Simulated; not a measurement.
# ErC4: from a guess to a relaxed structure, part 2 of 4

Where does this trial cell of ErC4 go when cell and atoms are let free?

DFT PBE, scalar-relativistic, plane waves, PAW; 4f electrons in the core of a trivalent norm-conserving potential. Earlier steps stand in the parts before.

### Step 4. Coarse relaxation, continued

The end of the coarse run is made exact in the group found at a tolerance of 0.06 Å and reduced to its primitive cell.

Input file input.yaml:

```yaml
crystal:
  lattice:
    - [3.8815275632, 0.0, 0.0]
    - [-1.9407637816, 3.3615014752, 0.0]
    - [0.0, 0.0, 4.4030053182]
  atoms:
    - { symbol: Er, position: [0.0, 0.0, 0.0] }
    - { symbol: C, position: [0.5, 0.0, 0.5] }
    - { symbol: C, position: [0.0, 0.5, 0.5] }
    - { symbol: C, position: [0.5, 0.5, 0.5] }
    - { symbol: C, position: [0.0, 0.0, 0.5] }
basis:
  ecutwfc: 770
kpoints:
  mp_grid: { grid: [6, 6, 4] }
hamiltonian:
  xc: pbe
  pseudopotentials:
    kind: paw
    paw: { Er: "pseudopotentials/pbe/nc/lanthanide_3plus/Er.nc.paw" }
scf:
  occupations: { method: gaussian, width: 0.1 }
  lower_state_search: "off"
output:
  forces: true
  stress: true
  eigenvalues: true
relax:
  adjacent_minimum: "off"
  f_tol: 0.04
  max_steps: 70
  cell: { stress_tol: 0.4 }
```

Run with:

```sh
$ dft run input.yaml --threads 1 --pin off --max-ram 2560MiB --backend cpu --events-out ev --progress --plain --runs-dir out
```

Log, cut to the lines that bear on the results:

```text
[...]
relax step   4: F+E_penalty+E_count = -2218.53877250 eV  Δ(F+E_penalty+E_count) = -2.308e-5 eV  max|allowed force component| = 4.155e-30 eV/Å  Δτ_max = 0.0000 Å  P = -0.219 GPa  Ω = 57.684 Å³  stress off target by 3.52e-1 GPa  SCF on the basis re-selected at this cell (its energy is not [...]
SCF converged after 7 iterations
Free energy (F): -2218.538773 eV
[...]
E sigma→0 (E₀):  -2218.530786 eV
[...]
    - [-1.4651093492354955e-34, 7.950622499132172e-19, 4.4703813915248505]
  atoms:
    - { symbol: Er, position: [-1.2481751860170637e-35, -1.0145766611547626e-34, 0.0] }
    - { symbol: C, position: [0.49999999999999994, 4.81482486096809e-35, 0.49999999999999994] }
    - { symbol: C, position: [2.7696116002972795e-17, 0.5, 0.49999999999999994] }
    - { symbol: C, position: [0.5, 0.5, 0.49999999999999994] }
    - { symbol: C, position: [0.0, 4.81482486096809e-35, 0.49999999999999994] }
```

It took 24 s on 1 thread of Intel Xeon at 2.50GHz (Skylake/Cascade Lake), shared host; peak memory 0.38 GiB.

(Continued in part 3 of 4.)
